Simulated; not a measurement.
# Am⁷¹⁺ in [Ar] 3d6: an all-electron calculation

An exercise on one series of results from a longer session: the logs are not shown, and one member is left open.

Program: a radial shooting solver on a logarithmic mesh, Libxc functionals. Level of theory: scalar-relativistic Kohn-Sham, PBEsol, spin-polarised, spherical densities, finite nucleus; open shells are filled with parallel spins first. These are calculated values, not measurements, unless marked.

## Starting point

| Property | Result |
| --- | --- |
| element | americium (Z = 95) |
| charge | +71 |
| electrons | 24 |
| configuration | [Ar] 3d6 |
| nuclear rms radius | 5.9048 fm |

Outer shells as boxes (Hund's rule):

Am⁷¹⁺
```
[Ar] core
3d [↑↓][↑ ][↑ ][↑ ][↑ ]
```

Set-up of the first run:

The run's settings:

```text
Z 95
configuration [Ar] 3d6
relativity scalar-relativistic
functional pbe_sol,pbe_sol
spin polarised
nucleus finite rms 5.9048 fm
c 137.035999084
```

On the command line:

```bash
> python run_ks.py task.json out
```

This one command runs every case of the session in turn.

Steps of the session up to this table: Self-consistent calculation.

One of the session's tables, all rows but one given; the rest of the session is left out.

It belongs to the step «Radial structure». From the orbitals of this run (lengths in bohr):

| level | <r> | outermost maximum (interpolated) | 90 % within | nodes |
| --- | --- | --- | --- | --- |
| 1s up | 0.01301 | 0.00767 | 0.0242 | 0 |
| 1s down | 0.01301 | 0.00767 | 0.0242 | 0 |
| 2s up | 0.05440 | 0.0459 | 0.0850 | 1 |
| 2s down | 0.05437 | 0.0459 | 0.0850 | 1 |
| 2p up | ? | ? | ? | ? |
| 2p down | 0.05100 | 0.0395 | 0.0834 | 0 |
| 3s up | 0.1362 | 0.128 | 0.199 | 2 |
| 3s down | 0.1364 | 0.128 | 0.199 | 2 |
| 3p up | 0.1393 | 0.130 | 0.207 | 1 |
| 3p down | 0.1395 | 0.130 | 0.208 | 1 |
| 3d up | 0.1253 | 0.105 | 0.192 | 0 |
| 3d down | 0.1256 | 0.105 | 0.192 | 0 |

Q: Estimate the row for 2p up from the others.

**Answer.** <r>: 0.05105; outermost maximum (interpolated): 0.0395; 90 % within: 0.0835; nodes: 0. In the column «<r>» it lies between 2p down (0.05100) and 2s down (0.05437).

Limits of these values: Open shells are spherical and high-spin; term and fine-structure splittings are not resolved.

Run time: the run behind this took 0.18 s of wall time on one thread (processor not recorded).
